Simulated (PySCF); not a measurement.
# C₂H₇NSi₂: core binding energies at several levels of theory, part 2 of 4

PySCF 2.14.0. Atoms count from 0. The steps go on from the part before.

## (5) Core-electron binding energies: PBE0, X2C

Job settings and geometry (Å):

```
{"job": {"kind": "xps", "xc": "PBE0"}, "charge": 0, "multiplicity": 1}
N     -1.462618     2.328654    -0.153241
C     -1.565867     1.182390    -0.020722
C     -1.638815    -0.257761     0.110207
Si    -0.345982    -1.141029    -0.996697
Si     1.809708    -0.382006    -0.477025
H     -2.648596    -0.608246    -0.157874
H     -1.459621    -0.540350     1.160640
H     -0.482709    -2.607395    -0.735704
H     -0.685186    -0.871840    -2.426228
H      2.810458    -1.103025    -1.320964
H      1.908236     1.086709    -0.723701
H      2.092894    -0.662832     0.964514
```

Method: delta-SCF UKS PBE0, pcX-2 on the ionised atom, pcseg-1 elsewhere, spin-free X2C.

Standard output:

```text
ground state, core basis on atom 0 (N), 144 functions
  cycle   1  E = -714.82414366  |g| = 4.30e-01
  cycle   2  E = -714.66033802  |g| = 9.64e-01
  cycle   3  E = -714.87061835  |g| = 7.30e-02
  cycle   4  E = -714.87182010  |g| = 3.30e-02
  cycle   5  E = -714.87210463  |g| = 4.51e-03
  cycle   6  E = -714.87210962  |g| = 1.46e-03
  cycle   7  E = -714.87211125  |g| = 1.94e-04
  E(ground) = -714.87202773 Eh
hole in N 1s of atom 0
  cycle   1  E = -699.31136080  |g| = 1.85e+00
  cycle   2  E = -697.36332530  |g| = 2.39e+00
  cycle   3  E = -699.80625403  |g| = 5.55e-01
  cycle   4  E = -699.97488055  |g| = 2.61e-01
  cycle   5  E = -700.00035424  |g| = 1.52e-01
  cycle   6  E = -700.00889531  |g| = 1.77e-02
  cycle   7  E = -700.00911897  |g| = 9.23e-03
  cycle   8  E = -700.00918672  |g| = 4.12e-03
  cycle   9  E = -700.00921140  |g| = 2.12e-03
  cycle  10  E = -700.00922351  |g| = 7.43e-04
  cycle  11  E = -700.00922302  |g| = 1.96e-04
  E(ion) = -700.00915431 Eh   <S^2> = 0.7824   hole on atom = 1.000   binding energy = 404.439 eV
ground state, core basis on atom 1 (C), 144 functions
  cycle   1  E = -714.86446004  |g| = 6.92e-02
  cycle   2  E = -714.86301052  |g| = 9.08e-02
  cycle   3  E = -714.86447198  |g| = 3.77e-02
  cycle   4  E = -714.86477938  |g| = 2.43e-03
  cycle   5  E = -714.86477959  |g| = 1.93e-04
  E(ground) = -714.86474353 Eh
hole in C 1s of atom 1
  cycle   1  E = -703.60049280  |g| = 1.51e+00
  cycle   2  E = -700.02933519  |g| = 2.56e+00
  cycle   3  E = -703.75228443  |g| = 7.59e-01
  cycle   4  E = -703.89331093  |g| = 7.74e-01
  cycle   5  E = -704.12826751  |g| = 1.20e-01
  cycle   6  E = -704.13450781  |g| = 5.10e-02
  cycle   7  E = -704.13603181  |g| = 1.23e-02
  cycle   8  E = -704.13621186  |g| = 6.11e-03
  cycle   9  E = -704.13632606  |g| = 3.97e-03
  cycle  10  E = -704.13640267  |g| = 1.33e-03
  cycle  11  E = -704.13640719  |g| = 4.28e-04
  E(ion) = -704.13637675 Eh   <S^2> = 0.7975   hole on atom = 1.000   binding energy = 291.934 eV
ground state, core basis on atom 2 (C), 144 functions
  cycle   1  E = -714.85982268  |g| = 5.86e-02
  cycle   2  E = -714.85981379  |g| = 1.67e-02
  cycle   3  E = -714.85981155  |g| = 1.73e-02
  cycle   4  E = -714.85987327  |g| = 5.06e-03
  cycle   5  E = -714.85987940  |g| = 3.11e-04
  E(ground) = -714.85982131 Eh
hole in C 1s of atom 2
  cycle   1  E = -703.58619687  |g| = 1.52e+00
  cycle   2  E = -702.94042513  |g| = 1.80e+00
  cycle   3  E = -703.96704953  |g| = 6.48e-01
  cycle   4  E = -704.06630870  |g| = 4.41e-01
  cycle   5  E = -704.15008926  |g| = 4.55e-02
  cycle   6  E = -704.15100463  |g| = 9.83e-03
  cycle   7  E = -704.15105926  |g| = 2.18e-03
  cycle   8  E = -704.15106442  |g| = 8.21e-04
  cycle   9  E = -704.15106604  |g| = 3.64e-04
  E(ion) = -704.15099441 Eh   <S^2> = 0.7625   hole on atom = 1.000   binding energy = 291.402 eV
ground state, core basis on atom 3 (Si), 155 functions
  cycle   1  E = -714.92342669  |g| = 2.08e-01
  cycle   2  E = -714.92345198  |g| = 2.79e-02
  cycle   3  E = -714.92335111  |g| = 3.18e-02
  cycle   4  E = -714.92352783  |g| = 1.43e-02
  cycle   5  E = -714.92357125  |g| = 1.49e-03
  cycle   6  E = -714.92357163  |g| = 1.72e-04
  E(ground) = -714.92359378 Eh
hole in Si 1s of atom 3
  cycle   1  E = -646.04621304  |g| = 4.39e+00
  cycle   2  E = -646.41079199  |g| = 1.92e+00
  cycle   3  E = -646.89642802  |g| = 6.67e-01
  cycle   4  E = -647.03114531  |g| = 4.78e-01
  cycle   5  E = -647.12428275  |g| = 1.70e-01
  cycle   6  E = -647.13836744  |g| = 1.21e-02
  cycle   7  E = -647.13842729  |g| = 6.62e-03
  cycle   8  E = -647.13845109  |g| = 9.83e-04
  cycle   9  E = -647.13845169  |g| = 2.92e-04
  E(ion) = -647.13850746 Eh   <S^2> = 0.7520   hole on atom = 1.000   binding energy = 1844.526 eV
hole in Si 2p of atom 3
  cycle   1  E = -710.65618259  |g| = 1.22e+00
  cycle   2  E = -710.65075242  |g| = 9.70e-01
  cycle   3  E = -710.95687732  |g| = 2.78e-01
  cycle   4  E = -710.97862432  |g| = 2.00e-01
  cycle   5  E = -710.99527921  |g| = 4.13e-02
  cycle   6  E = -710.99622221  |g| = 5.64e-03
  cycle   7  E = -710.99624162  |g| = 1.40e-03
  cycle   8  E = -710.99624286  |g| = 5.68e-04
  cycle   9  E = -710.99624265  |g| = 2.03e-04
  E(ion) = -710.99630206 Eh   <S^2> = 0.7532   hole on atom = 1.002   binding energy = 106.867 eV
  2p3/2 = 106.647 eV   2p1/2 = 107.263 eV
ground state, core basis on atom 4 (Si), 155 functions
  cycle   1  E = -714.92182547  |g| = 2.07e-01
  cycle   2  E = -714.92187813  |g| = 1.95e-02
  cycle   3  E = -714.92188251  |g| = 1.35e-02
  cycle   4  E = -714.92190195  |g| = 7.39e-03
  cycle   5  E = -714.92191366  |g| = 8.47e-04
  cycle   6  E = -714.92191445  |g| = 1.25e-04
  E(ground) = -714.92196512 Eh
hole in Si 1s of atom 4
  cycle   1  E = -646.05816434  |g| = 4.38e+00
  cycle   2  E = -646.56378038  |g| = 1.84e+00
  cycle   3  E = -647.04527627  |g| = 4.33e-01
  cycle   4  E = -647.13039709  |g| = 1.53e-01
  cycle   5  E = -647.14115480  |g| = 8.27e-02
  cycle   6  E = -647.14397048  |g| = 1.78e-02
  cycle   7  E = -647.14410853  |g| = 5.41e-03
  cycle   8  E = -647.14412386  |g| = 6.19e-04
  cycle   9  E = -647.14412413  |g| = 2.09e-04
  E(ion) = -647.14419886 Eh   <S^2> = 0.7520   hole on atom = 1.000   binding energy = 1844.327 eV
hole in Si 2p of atom 4
  cycle   1  E = -710.66729526  |g| = 1.22e+00
  cycle   2  E = -710.75315774  |g| = 8.75e-01
  cycle   3  E = -710.99414758  |g| = 1.08e-01
  cycle   4  E = -710.99951809  |g| = 6.97e-02
  cycle   5  E = -711.00095739  |g| = 4.32e-02
  cycle   6  E = -711.00179211  |g| = 7.48e-03
  cycle   7  E = -711.00182092  |g| = 1.01e-03
  cycle   8  E = -711.00182117  |g| = 4.33e-04
  E(ion) = -711.00188151 Eh   <S^2> = 0.7534   hole on atom = 1.002   binding energy = 106.671 eV
  2p3/2 = 106.457 eV   2p1/2 = 107.073 eV
```

Wall time 88 s (1 thread of Arm Neoverse N1, shared host); peak memory 0.65 GiB.

The holes in one table. −ε is the ground-state orbital energy:

```
       hole  stands for                           environment  ΔSCF (eV; 2p as the shell's mean)  −ε (eV)   ⟨S²⟩
  N1s on N0          N0                      nitrile nitrogen                             404.44    391.5  0.782
  C1s on C1          C1                        nitrile carbon                             291.93    279.5  0.797
  C1s on C2          C2  sp3 CH2 bonded to Si, α to a nitrile                             291.40    279.8  0.762
Si1s on Si3         Si3          silicon bonded to C, Si, 2 H                            1844.53   1807.2  0.752
Si2p on Si3         Si3          silicon bonded to C, Si, 2 H                             106.85    100.1  0.753
Si1s on Si4         Si4             silicon bonded to Si, 3 H                            1844.33   1806.8  0.752
Si2p on Si4         Si4             silicon bonded to Si, 3 H                             106.66     99.8  0.753
```

With the spin-orbit splitting: Si3 2p3/2 106.65, 2p1/2 107.26 eV; Si4 2p3/2 106.46, 2p1/2 107.07 eV. The table gives each 2p level as the mean over the whole 2p shell (two parts 2p3/2, one part 2p1/2), which differs a little from the single hole in the log.

## (6) Core holes by ΔSCF: PBE, X2C

Settings changed since step 5:

```diff
@@ -1,2 +1,2 @@
-{"job": {"kind": "xps", "xc": "PBE0"}, "charge": 0, "multiplicity": 1}
+{"job": {"kind": "xps", "xc": "PBE"}, "charge": 0, "multiplicity": 1}
 N     -1.462618     2.328654    -0.153241
```

Method: delta-SCF UKS PBE, pcX-2 on the ionised atom, pcseg-1 elsewhere, spin-free X2C.

Standard output:

```text
ground state, core basis on atom 0 (N), 144 functions
  cycle   1  E = -714.75460170  |g| = 4.71e-01
  cycle   2  E = -714.45025604  |g| = 1.21e+00
  cycle   3  E = -714.79505041  |g| = 2.57e-01
  cycle   4  E = -714.81047827  |g| = 4.95e-02
  cycle   5  E = -714.81112900  |g| = 1.45e-02
  cycle   6  E = -714.81118651  |g| = 3.94e-03
  cycle   7  E = -714.81118893  |g| = 1.08e-03
  cycle   8  E = -714.81118749  |g| = 2.22e-04
  E(ground) = -714.81107274 Eh
hole in N 1s of atom 0
  cycle   1  E = -699.26687052  |g| = 1.86e+00
  cycle   2  E = -694.75236839  |g| = 2.93e+00
  cycle   3  E = -699.38068179  |g| = 8.92e-01
  cycle   4  E = -699.61633406  |g| = 9.42e-01
  cycle   5  E = -699.91747830  |g| = 3.20e-01
  cycle   6  E = -699.96045235  |g| = 7.51e-02
  cycle   7  E = -699.96415808  |g| = 2.93e-02
  cycle   8  E = -699.96460694  |g| = 9.66e-03
  cycle   9  E = -699.96466829  |g| = 2.40e-03
  cycle  10  E = -699.96467229  |g| = 7.75e-04
  cycle  11  E = -699.96467307  |g| = 2.95e-04
  E(ion) = -699.96457017 Eh   <S^2> = 0.7714   hole on atom = 1.000   binding energy = 403.994 eV
ground state, core basis on atom 1 (C), 144 functions
  cycle   1  E = -714.80311437  |g| = 8.60e-02
  cycle   2  E = -714.79788808  |g| = 1.62e-01
  cycle   3  E = -714.80270009  |g| = 6.36e-02
  cycle   4  E = -714.80357924  |g| = 8.06e-03
  cycle   5  E = -714.80359864  |g| = 6.81e-04
  cycle   6  E = -714.80359857  |g| = 3.31e-04
  E(ground) = -714.80354106 Eh
hole in C 1s of atom 1
  cycle   1  E = -703.55631005  |g| = 1.52e+00
  cycle   2  E = -697.61502038  |g| = 2.86e+00
  cycle   3  E = -699.59384704  |g| = 1.75e+00
  cycle   4  E = -703.46672946  |g| = 1.20e+00
  cycle   5  E = -701.38566171  |g| = 1.53e+00
  cycle   6  E = -704.08846919  |g| = 1.05e-01
  cycle   7  E = -704.08374006  |g| = 1.40e-01
  cycle   8  E = -704.09522379  |g| = 2.49e-02
  cycle   9  E = -704.09548062  |g| = 1.22e-02
  cycle  10  E = -704.09556586  |g| = 5.83e-03
  cycle  11  E = -704.09558408  |g| = 1.06e-03
  cycle  12  E = -704.09558472  |g| = 6.83e-04
  cycle  13  E = -704.09558541  |g| = 2.79e-04
  E(ion) = -704.09553908 Eh   <S^2> = 0.7751   hole on atom = 1.000   binding energy = 291.380 eV
ground state, core basis on atom 2 (C), 144 functions
  cycle   1  E = -714.79859848  |g| = 7.28e-02
  cycle   2  E = -714.79848932  |g| = 2.73e-02
  cycle   3  E = -714.79836019  |g| = 3.64e-02
  cycle   4  E = -714.79863162  |g| = 1.33e-02
  cycle   5  E = -714.79866926  |g| = 5.53e-04
  cycle   6  E = -714.79867117  |g| = 1.45e-04
  E(ground) = -714.79858156 Eh
hole in C 1s of atom 2
  cycle   1  E = -703.53868972  |g| = 1.53e+00
  cycle   2  E = -701.57710433  |g| = 2.56e+00
  cycle   3  E = -703.53809944  |g| = 1.10e+00
  cycle   4  E = -703.88078006  |g| = 7.06e-01
  cycle   5  E = -704.09929720  |g| = 1.13e-01
  cycle   6  E = -704.10502202  |g| = 3.12e-02
  cycle   7  E = -704.10553594  |g| = 9.37e-03
  cycle   8  E = -704.10558231  |g| = 1.60e-03
  cycle   9  E = -704.10558258  |g| = 5.34e-04
  cycle  10  E = -704.10558266  |g| = 1.51e-04
  E(ion) = -704.10547881 Eh   <S^2> = 0.7604   hole on atom = 1.000   binding energy = 290.974 eV
ground state, core basis on atom 3 (Si), 155 functions
  cycle   1  E = -714.86304898  |g| = 2.66e-01
  cycle   2  E = -714.86300675  |g| = 4.30e-02
  cycle   3  E = -714.86267013  |g| = 5.17e-02
  cycle   4  E = -714.86299736  |g| = 3.38e-02
  cycle   5  E = -714.86324575  |g| = 5.06e-03
  cycle   6  E = -714.86325014  |g| = 6.32e-04
  cycle   7  E = -714.86325097  |g| = 1.47e-04
  E(ground) = -714.86327288 Eh
hole in Si 1s of atom 3
  cycle   1  E = -646.01928107  |g| = 4.42e+00
  cycle   2  E = -645.50384030  |g| = 2.51e+00
  cycle   3  E = -645.86085211  |g| = 1.43e+00
  cycle   4  E = -646.65585188  |g| = 9.63e-01
  cycle   5  E = -646.96658046  |g| = 5.55e-01
  cycle   6  E = -647.11883568  |g| = 4.94e-02
  cycle   7  E = -647.12018784  |g| = 1.84e-02
  cycle   8  E = -647.12038224  |g| = 4.66e-03
  cycle   9  E = -647.12039635  |g| = 1.16e-03
  cycle  10  E = -647.12039680  |g| = 3.50e-04
  E(ion) = -647.12046119 Eh   <S^2> = 0.7515   hole on atom = 1.000   binding energy = 1843.376 eV
hole in Si 2p of atom 3
  cycle   1  E = -710.60517407  |g| = 1.23e+00
  cycle   2  E = -710.08721564  |g| = 1.41e+00
  cycle   3  E = -710.75187934  |g| = 6.11e-01
  cycle   4  E = -710.86554638  |g| = 4.27e-01
  cycle   5  E = -710.94063288  |g| = 1.13e-01
  cycle   6  E = -710.94795468  |g| = 1.77e-02
  cycle   7  E = -710.94813534  |g| = 4.89e-03
  cycle   8  E = -710.94814687  |g| = 1.93e-03
  cycle   9  E = -710.94814895  |g| = 3.60e-04
  E(ion) = -710.94821820 Eh   <S^2> = 0.7520   hole on atom = 1.002   binding energy = 106.534 eV
  2p3/2 = 106.308 eV   2p1/2 = 106.931 eV
ground state, core basis on atom 4 (Si), 155 functions
  cycle   1  E = -714.86141950  |g| = 2.66e-01
  cycle   2  E = -714.86143829  |g| = 3.60e-02
  cycle   3  E = -714.86126428  |g| = 3.89e-02
  cycle   4  E = -714.86140097  |g| = 3.05e-02
  cycle   5  E = -714.86160125  |g| = 3.86e-03
  cycle   6  E = -714.86160295  |g| = 5.52e-04
  cycle   7  E = -714.86160403  |g| = 1.44e-04
  E(ground) = -714.86166744 Eh
hole in Si 1s of atom 4
  cycle   1  E = -646.03029903  |g| = 4.42e+00
  cycle   2  E = -645.40200019  |g| = 2.51e+00
  cycle   3  E = -646.30048798  |g| = 1.07e+00
  cycle   4  E = -646.91301244  |g| = 6.61e-01
  cycle   5  E = -646.93802459  |g| = 6.20e-01
  cycle   6  E = -647.12256714  |g| = 6.94e-02
  cycle   7  E = -647.12434362  |g| = 3.70e-02
  cycle   8  E = -647.12504299  |g| = 6.16e-03
  cycle   9  E = -647.12506695  |g| = 1.49e-03
  cycle  10  E = -647.12506732  |g| = 3.04e-04
  E(ion) = -647.12516311 Eh   <S^2> = 0.7515   hole on atom = 1.000   binding energy = 1843.204 eV
hole in Si 2p of atom 4
  cycle   1  E = -710.61547984  |g| = 1.23e+00
  cycle   2  E = -710.32092019  |g| = 1.24e+00
  cycle   3  E = -710.89823716  |g| = 2.81e-01
  cycle   4  E = -710.92998577  |g| = 2.26e-01
  cycle   5  E = -710.94098682  |g| = 1.57e-01
  cycle   6  E = -710.95250693  |g| = 3.06e-02
  cycle   7  E = -710.95300567  |g| = 2.98e-03
  cycle   8  E = -710.95300893  |g| = 1.10e-03
  cycle   9  E = -710.95301067  |g| = 2.49e-04
  E(ion) = -710.95308412 Eh   <S^2> = 0.7521   hole on atom = 1.002   binding energy = 106.358 eV
  2p3/2 = 106.140 eV   2p1/2 = 106.763 eV
```

Run time: 47 s. Hardware: 1 thread of Arm Neoverse N1, shared host; peak memory 0.57 GiB.

The holes in one table. −ε is the ground-state orbital energy:

```
       hole  stands for                           environment  ΔSCF (eV; 2p as the shell's mean)  −ε (eV)   ⟨S²⟩
  N1s on N0          N0                      nitrile nitrogen                             403.99    380.5  0.771
  C1s on C1          C1                        nitrile carbon                             291.38    270.1  0.775
  C1s on C2          C2  sp3 CH2 bonded to Si, α to a nitrile                             290.97    270.5  0.760
Si1s on Si3         Si3          silicon bonded to C, Si, 2 H                            1843.38   1784.0  0.752
Si2p on Si3         Si3          silicon bonded to C, Si, 2 H                             106.52     94.6  0.752
Si1s on Si4         Si4             silicon bonded to Si, 3 H                            1843.20   1783.7  0.752
Si2p on Si4         Si4             silicon bonded to Si, 3 H                             106.35     94.3  0.752
```

With the spin-orbit splitting: Si3 2p3/2 106.31, 2p1/2 106.93 eV; Si4 2p3/2 106.14, 2p1/2 106.76 eV. The table gives each 2p level as the mean over the whole 2p shell (two parts 2p3/2, one part 2p1/2), which differs a little from the single hole in the log.

[end of part 2 of 4]
